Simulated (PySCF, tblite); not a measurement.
**C₄H₇ClGeO: geometry, infrared bands and NMR shifts**

Aim: predict the infrared bands and NMR shifts of C₄H₇ClGeO (`C/C=[CH]/[Ge@H]([Cl])[CH]=O`).

The runs use tblite 0.8.0 and PySCF 2.14.0, with density-fitted response routines of our own; the level of theory stands in each step. All values are computed, except where a source is named. Atoms count from 0, in the outputs and in this text.

**1. The starting structure**

14 atoms, charge 0, multiplicity 1; geometry from: force field or distance geometry start.

Bonds of the start (Å): C0–C1 1.51, C1–C2 1.32, C2–Ge3 1.93, Ge3–Cl4 2.17, Ge3–C5 1.93, C5–O6 1.21, C0–H7 1.10, C0–H8 1.11, C0–H9 1.11, C1–H10 1.09, C2–H11 1.08, Ge3–H12 1.54, C5–H13 1.09.

**2. Relaxing the molecule with GFN2-xTB**

The job: settings as JSON, then the geometry in Å.

```
{"job": {"kind": "relax", "xc": "GFN2-xTB", "basis": "xTB"}, "charge": 0, "multiplicity": 1}
C      2.511400     0.289800     0.046000
C      1.018800     0.299100     0.267000
C      0.177200     0.235900    -0.744800
Ge    -1.731100     0.249400    -0.448300
Cl    -2.292300     2.058500     0.600500
C     -2.211000    -1.277600     0.631500
O     -3.370100    -1.462800     0.937200
H      2.809700    -0.634000    -0.473800
H      3.038200     0.339800     1.021800
H      2.788100     1.171400    -0.561300
H      0.645400     0.339500     1.293400
H      0.527300     0.188900    -1.768800
H     -2.478300     0.168500    -1.787900
H     -1.434100    -1.966900     0.965300
```

Launch:

```console
> OMP_NUM_THREADS=1 python probes_run.py task.json out
```

This one command runs all jobs of the session in turn.

Standard output:

```text
step      E/eV     max force
  0    -615.89736    1.929
  1    -615.95729    2.173
  2    -616.00916    0.461
  3    -616.02455    0.444
  4    -616.03383    0.304
  5    -616.04669    0.354
  6    -616.06159    0.279
  7    -616.06781    0.171
  8    -616.07337    0.167
  9    -616.07735    0.125
 10    -616.08000    0.116
 11    -616.08156    0.087
 12    -616.08274    0.087
 13    -616.08370    0.077
 14    -616.08447    0.087
 15    -616.08501    0.061
 16    -616.08537    0.048
 17    -616.08563    0.042
 18    -616.08587    0.061
 19    -616.08609    0.057
 20    -616.08627    0.043
 21    -616.08644    0.046
 22    -616.08664    0.045
 23    -616.08693    0.071
 24    -616.08726    0.069
 25    -616.08755    0.043
 26    -616.08778    0.042
 27    -616.08801    0.050
 28    -616.08827    0.068
 29    -616.08851    0.052
 30    -616.08869    0.035
 31    -616.08884    0.032
 32    -616.08906    0.068
 33    -616.08943    0.103
 34    -616.09003    0.117
 35    -616.09081    0.089
 36    -616.09157    0.071
 37    -616.09228    0.067
 38    -616.09304    0.112
 39    -616.09371    0.112
 40    -616.09391    0.189
 41    -616.09466    0.066
 42    -616.09511    0.067
 43    -616.09667    0.111
 44    -616.09856    0.199
 45    -616.10064    0.338
 46    -616.10478    0.256
 47    -616.10721    0.400
 48    -616.10827    0.346
 49    -616.11113    0.158
 50    -616.11294    0.240
 51    -616.11550    0.295
 52    -616.11743    0.235
 53    -616.11924    0.116
 54    -616.11965    0.417
 55    -616.12127    0.132
 56    -616.12235    0.109
 57    -616.12589    0.324
 58    -616.12699    0.211
 59    -616.12967    0.231
 60    -616.13185    0.093
 61    -616.13268    0.420
 62    -616.13516    0.106
 63    -616.13648    0.102
 64    -616.13839    0.368
 65    -616.14024    0.091
 66    -616.14270    0.104
 67    -616.14378    0.619
 68    -616.14796    0.190
 69    -616.15040    0.110
 70    -616.13110    1.697
 71    -616.15396    0.118
 72    -616.15579    0.116
 73    -616.14859    1.181
 74    -616.16045    0.113
 75    -616.16253    0.113
 76    -616.16323    0.815
 77    -616.16751    0.136
 78    -616.16924    0.135
 79    -616.17558    0.263
 80    -616.17822    0.174
 81    -616.18128    0.128
 82    -616.18488    0.235
 83    -616.18753    0.165
 84    -616.18963    0.155
 85    -616.19308    0.212
 86    -616.19506    0.224
 87    -616.19795    0.138
 88    -616.19975    0.157
 89    -616.20106    0.216
 90    -616.20219    0.106
 91    -616.20307    0.100
 92    -616.20479    0.108
 93    -616.20598    0.097
 94    -616.20767    0.096
 95    -616.20957    0.132
 96    -616.21078    0.120
 97    -616.21160    0.080
 98    -616.21195    0.116
 99    -616.21255    0.058
100    -616.21281    0.044
101    -616.21324    0.050
102    -616.21380    0.059
103    -616.21448    0.062
104    -616.21503    0.047
105    -616.21529    0.026
106    -616.21539    0.027
107    -616.21547    0.033
108    -616.21557    0.039
109    -616.21567    0.039
110    -616.21575    0.038
111    -616.21583    0.037
112    -616.21591    0.032
113    -616.21599    0.030
114    -616.21608    0.027
115    -616.21616    0.025
116    -616.21624    0.024
117    -616.21633    0.025
118    -616.21644    0.025
119    -616.21658    0.027
120    -616.21672    0.021
121    -616.21681    0.016
122    -616.21686    0.015
123    -616.21688    0.016
124    -616.21692    0.019
125    -616.21696    0.018
126    -616.21701    0.018
127    -616.21708    0.022
128    -616.21716    0.029
129    -616.21728    0.032
130    -616.21740    0.028
131    -616.21750    0.023
132    -616.21755    0.023
133    -616.21758    0.028
134    -616.21762    0.037
135    -616.21765    0.037
136    -616.21769    0.044
137    -616.21775    0.033
138    -616.21786    0.032
139    -616.21805    0.033
140    -616.21833    0.044
141    -616.21863    0.064
142    -616.21896    0.047
143    -616.21917    0.156
144    -616.21963    0.051
145    -616.22020    0.040
146    -616.22050    0.261
147    -616.22066    0.109
148    -616.22102    0.031
149    -616.22111    0.077
150    -616.22121    0.094
151    -616.22136    0.068
152    -616.22145    0.036
153    -616.22151    0.025
154    -616.22157    0.029
155    -616.22163    0.015
156    -616.22166    0.052
157    -616.22169    0.012
158    -616.22172    0.008
```

Relaxation path: (not every step is listed)

```
step  energy from step 0 (eV)  largest force (eV/Å)
   0                   0.0000                1.9286
   1                  -0.0599                2.1726
   2                  -0.1118                0.4608
   3                  -0.1272                0.4439
   4                  -0.1365                0.3045
   5                  -0.1493                0.3543
   6                  -0.1642                0.2792
   7                  -0.1704                0.1705
   8                  -0.1760                0.1666
  22                  -0.1893                0.0455
  36                  -0.1942                0.0706
  50                  -0.2156                0.2402
  64                  -0.2410                0.3682
  78                  -0.2719                0.1346
  92                  -0.3074                0.1075
 106                  -0.3180                0.0273
 120                  -0.3194                0.0209
 134                  -0.3203                0.0372
 148                  -0.3237                0.0311
 153                  -0.3241                0.0250
 154                  -0.3242                0.0294
 155                  -0.3243                0.0150
 156                  -0.3243                0.0523
 157                  -0.3243                0.0116
 158                  -0.3244                0.0077
```

Distances of close pairs at the start and the end, largest changes first:

```
   bond  before (Å)  after (Å)  change (Å)
 Ge3–C5       1.931      2.029      +0.098
Ge3–Cl4       2.165      2.118      -0.048
 C2–Ge3       1.931      1.964      +0.032
 C5–H13       1.091      1.112      +0.021
  C0–H8       1.110      1.090      -0.020
  C0–C1       1.509      1.489      -0.020
  C5–O6       1.213      1.195      -0.018
  C0–H9       1.106      1.089      -0.016
```

The next job starts from the end point, and lists it.

**3. Vibrational analysis with GFN2-xTB**

The job: settings as JSON, then the geometry in Å.

```
{"job": {"kind": "ir", "xc": "GFN2-xTB", "basis": "xTB"}, "charge": 0, "multiplicity": 1}
C      2.624165     0.387272    -0.084478
C      1.159236     0.570463     0.111558
C      0.215988    -0.015419    -0.614598
Ge    -1.710344     0.204505    -0.304145
Cl    -2.002928     1.819098     1.034314
C     -2.576706    -1.394989     0.595176
O     -3.241124    -2.207819     0.024652
H      2.831329    -0.291325    -0.908028
H      3.070900    -0.011076     0.825986
H      3.096516     1.347758    -0.286838
H      0.877730     1.245377     0.911372
H      0.497156    -0.688282    -1.414302
H     -2.451148     0.514209    -1.600668
H     -2.391448    -1.480244     1.687832
```

Standard output:

```text
mode    cm-1     km/mol
  1      32.7      3.52
  2      45.9      3.32
  3      83.6      3.94
  4      90.3      2.99
  5     105.4      2.85
  6     166.2      1.29
  7     202.9     10.22
  8     234.7      6.50
  9     280.5      1.05
 10     336.6      9.94
 11     366.1     45.29
 12     508.9     21.85
 13     595.3     80.45
 14     622.1    136.47
 15     660.6     66.12
 16     695.3     69.89
 17     752.8     89.15
 18     976.0     20.27
 19     994.8     18.25
 20    1030.1      0.86
 21    1091.1     16.93
 22    1201.7      3.55
 23    1287.2      6.60
 24    1321.7     65.65
 25    1394.1      5.75
 26    1467.7      6.46
 27    1473.0     16.99
 28    1663.1     50.77
 29    1750.9    270.92
 30    1820.2    415.97
 31    2672.7    116.16
 32    3004.5     14.43
 33    3018.4     18.35
 34    3030.5      7.78
 35    3033.4     19.31
 36    3049.0     59.16
```

The strongest bands and the atoms that carry them (share of the mass-weighted mode):

```
cm⁻¹  km/mol                                  atoms
 595    80.5                      H12 75 %, C2 12 %
 622   136.5                      H12 59 %, C5 22 %
 661    66.1            C2 46 %, H11 14 %, H12 12 %
 695    69.9  H11 23 %, C2 23 %, H12 16 %, H10 16 %
 753    89.2                      H13 53 %, C5 37 %
1751   270.9             C5 46 %, O6 36 %, H12 16 %
1820   416.0                               H12 82 %
2673   116.2                               H13 94 %
```

**4. NMR shieldings: PBE0/pcSseg-1**

Same as in step 3 but for these lines:

```diff
@@ -1,2 +1,2 @@
-{"job": {"kind": "ir", "xc": "GFN2-xTB", "basis": "xTB"}, "charge": 0, "multiplicity": 1}
+{"job": {"kind": "nmr", "xc": "PBE0", "basis": "pcSseg-1"}, "charge": 0, "multiplicity": 1}
 C      2.624165     0.387272    -0.084478
```

With the program's defaults for keys left out, this is: GIAO PBE0/pcSseg-1 NMR shielding, non-relativistic, gas phase.

Standard output:

```text
coarse grid: 56936 points
cycle   1  E = -2767.9320668524  dE =  1.180e-01  |g| = 1.177e+00  |ddm| = 3.525e+00
cycle   2  E = -2767.3973578828  dE =  5.347e-01  |g| = 2.007e+00  |ddm| = 2.105e+00
cycle   3  E = -2768.0857967291  dE = -6.884e-01  |g| = 4.094e-01  |ddm| = 1.689e+00
cycle   4  E = -2768.1150666565  dE = -2.927e-02  |g| = 9.917e-02  |ddm| = 2.789e-01
cycle   5  E = -2768.1164172149  dE = -1.351e-03  |g| = 1.814e-02  |ddm| = 7.999e-02
cycle   6  E = -2768.1164893652  dE = -7.215e-05  |g| = 5.895e-03  |ddm| = 2.377e-02
cycle   7  E = -2768.1164961076  dE = -6.742e-06  |g| = 2.298e-03  |ddm| = 5.568e-03
final grid: 118432 points
cycle   8  E = -2768.1165189650  dE =  2.779e-06  |g| = 4.222e-03  |ddm| = 5.277e-03
cycle   9  E = -2768.1165085842  dE =  1.038e-05  |g| = 8.041e-03  |ddm| = 8.524e-03
cycle  10  E = -2768.1165230306  dE = -1.445e-05  |g| = 4.514e-04  |ddm| = 5.465e-03
cycle  11  E = -2768.1165230742  dE = -4.357e-08  |g| = 8.166e-05  |ddm| = 3.633e-04
cycle  12  E = -2768.1165230756  dE = -1.351e-09  |g| = 1.507e-05  |ddm| = 6.751e-05
cycle  13  E = -2768.1165230756  dE = -3.183e-11  |g| = 5.916e-06  |ddm| = 1.254e-05
converged SCF energy = -2768.1165230756

GIAO shielding tensors (ppm)
atom      isotropic    diamagn.    paramagn.     s11        s22        s33       span
  0 C      160.999     247.401     -86.402    145.949    151.460    185.587     39.638
  1 C       29.529     257.033    -227.504    -98.280     20.826    166.043    264.322
  2 C       59.606     260.876    -201.270    -37.325     70.510    145.632    182.957
  3 Ge    1391.170    2754.332   -1363.162   1252.502   1405.883   1515.123    262.621
  4 Cl    1042.473    1149.036    -106.563   1017.464   1034.968   1074.988     57.524
  5 C      -45.801     252.669    -298.469   -134.775    -77.596     74.970    209.745
  6 O     -541.585     396.528    -938.113  -1472.681   -520.597    368.523   1841.205
  7 H       29.719      29.651       0.068     25.974     29.215     33.968      7.995
  8 H       29.543      28.353       1.190     25.799     27.439     35.392      9.594
  9 H       29.506      27.519       1.987     25.786     27.444     35.289      9.503
 10 H       24.828      33.678      -8.850     21.448     21.705     31.330      9.881
 11 H       25.854      33.935      -8.082     23.898     25.113     28.550      4.651
 12 H       26.354      27.604      -1.250     19.700     21.497     37.864     18.164
 13 H       19.970      27.999      -8.029     13.860     19.724     26.326     12.465
```

It took 43 s on 1 thread of Arm Neoverse V2, shared host; peak memory 0.77 GiB.

Shifts follow as δ = σ(reference) − σ, with reference shieldings (ppm) from runs at the same level and on the same kind of geometry: ¹H TMS 31.72, ¹³C TMS 186.9, ¹⁷O H2O 336.1, ⁷³Ge GeMe4 1331, ³⁵Cl HCl 950. The references are single molecules in the gas phase, so shifts against H2O, NH3, PH3, H3PO4 or CFCl3 are not on the usual liquid scales and can be off by tens of ppm. Atoms listed in one row are averaged.

```
     atoms                                environment  σ (ppm)  δ (ppm)
        C5                            carbonyl carbon    -45.8    232.7
        C1                                  alkene CH     29.5    157.4
        C2                                  alkene CH     59.6    127.3
        C0                      allylic methyl carbon    161.0     25.9
       H13              hydrogen on a carbonyl carbon    19.97    11.75
       H10                   hydrogen on an alkene CH    24.83     6.89
       H11                   hydrogen on an alkene CH    25.85     5.86
       H12  hydrogen on a germanium bonded to 2 C, Cl    26.35     5.36
H7, H8, H9       hydrogen on an allylic methyl carbon    29.59     2.13
       Ge3             germanium bonded to 2 C, Cl, H     1391      -60
       Cl4                      chlorine bonded to Ge     1042      -93
        O6                            carbonyl oxygen   -541.6    877.7
```

The run also stored atomic charges by several schemes (e):

```
atoms  Mulliken    IAO  Hirshfeld  ESP fit
   C0     -0.21  -0.43      -0.11    -0.44
   C1     -0.18  -0.09      -0.02     0.07
   C2     -0.46  -0.42      -0.15    -0.39
  Ge3      0.75   0.76       0.37     0.23
  Cl4     -0.34  -0.32      -0.15    -0.21
   C5      0.00   0.05       0.06     0.39
   O6     -0.32  -0.34      -0.20    -0.39
```

Mayer bond orders: C0–C1 1.06, C1–C2 1.84, C2–Ge3 0.92, Ge3–Cl4 0.94, Ge3–C5 0.82, C5–O6 1.97.

The fields below are evaluated on a grid from the run's orbitals.

Frontier orbitals at PBE0/pcSseg-1, with the share of their density that lies nearest to each atom:

```
orbital  energy (eV)                     lies on
   HOMO        -7.02  O6 42 %; H13 13 %; C5 13 %
   LUMO        -1.69   C5 40 %; O6 28 %; Ge3 8 %
```

ELF in a plane through or near 4 of the atoms.

Ten even steps from ' ' (0.00) to '@' (0.99):
```
                                                        
                                                        
                            ..::------::                
                          ..==##%%%%%%**--              
                          ..##@@++..**%%**::            
                    ..::    ##%%::++::%%**::            
            ..    ..%%@@##  --####++##**--              
        ::##%%++  ::%%@@@@::  --**##**::                
        **@@@@@@++==**####::..::....::--....            
        ==%%@@%%--@@--++****++++::..==%%##==--..        
        ..--**--@@####++@@%%##**====%%%%++**++--..      
          ..==####++::--******--::--##++**%%##**--      
          ..++%%@@++    ::--::..    --++##::--%%++      
            ==%%@@--      ..        ..==**##%%%%==      
              ..::                    ::--++++==..      
                                        ......          
                                                        
                                                        
                                                        
                                                        
```
The map spans 12.5 Å across and 10.1 Å up, centred on the molecule. Atoms in the plane (x, y in Å): C0 (-2.6, -0.2), C1 (-1.3, 0.3), Cl4 (1.6, 2.4), O6 (3.7, -1.4).

log10 of the density (e/Å³) in the same plane.

Ten even steps from ' ' (-4.0) to '@' (2.8):
```
                                ......                  
                            ..::::::::::..              
                          ..::----------::..            
                        ..::--==++++++==--::..          
                  ....::::--==++******++==--::          
            ......::::------==++**@@**++==--::          
        ..::::::::--======--==++******++==--::          
      ..::----==--==++++++======++++++==----::..        
      ::--==++++++++++**++++====++++++====----::..      
      ::--==++********##**++++++++++++++++====--::      
      ::--==++**%%********++++++++++++**++++====--..    
      ..::--==++**++====++++========++********++==::    
      ..::--==++++==----====--------==++**%%##++==::..  
        ..::--====------------::::----==++****++==::    
          ..::::::::::..::::::......::--========--..    
            ..................      ..::--------::      
                                        ........        
                                                        
                                                        
                                                        
```
The map spans 12.5 Å across and 10.1 Å up, centred on the molecule. Atoms in the plane (x, y in Å): C0 (-2.6, -0.2), C1 (-1.3, 0.3), Cl4 (1.6, 2.4), O6 (3.7, -1.4).

On the surface of density 0.002 e/bohr³ the electrostatic potential runs from -1.31 V near O6 to 1.44 V near H11.

**5. Outcome**

```
                                                              quantity                              value
                             strongest single infrared mode (GFN2-xTB)              1820 cm⁻¹, 416 km/mol
                                          zero-point energy (GFN2-xTB)                      58.7 kcal/mol
                                ¹³C shifts against TMS (PBE0/pcSseg-1)      232.7, 157.4, 127.3, 25.9 ppm
¹H shifts against TMS (PBE0/pcSseg-1, means over atoms taken as alike)  11.75, 6.89, 5.86, 5.36, 2.13 ppm
                             ⁷³Ge shifts against GeMe4 (PBE0/pcSseg-1)                            -60 ppm
                               ³⁵Cl shifts against HCl (PBE0/pcSseg-1)                            -93 ppm
                                ¹⁷O shifts against H2O (PBE0/pcSseg-1)                          877.7 ppm
                                 surface potential, least and greatest                 -1.31 V and 1.44 V
```

**Reading.** Relaxing lowered the energy by 0.324 eV in 158 steps; the close pair that moved most is Ge3–C5, from 1.931 to 2.029 Å. All 36 modes are real, so the xTB geometry is a minimum. The strongest single mode, at 1820 cm⁻¹, moves mainly H12. Unscaled tight-binding wavenumbers are off by several per cent, some by more. Its intensities can rank the bands wrongly. At PBE0/pcSseg-1: The largest span, 1841 ppm, is at O6, where the paramagnetic term is -938 ppm. At PBE0/pcSseg-1, counted by nearest atom on the grid, the HOMO lies on O6 42 %; H13 13 %, the LUMO on C5 40 %; O6 28 %. Spin-orbit coupling is left out, which matters for shieldings and couplings at and beside the heavy atoms.
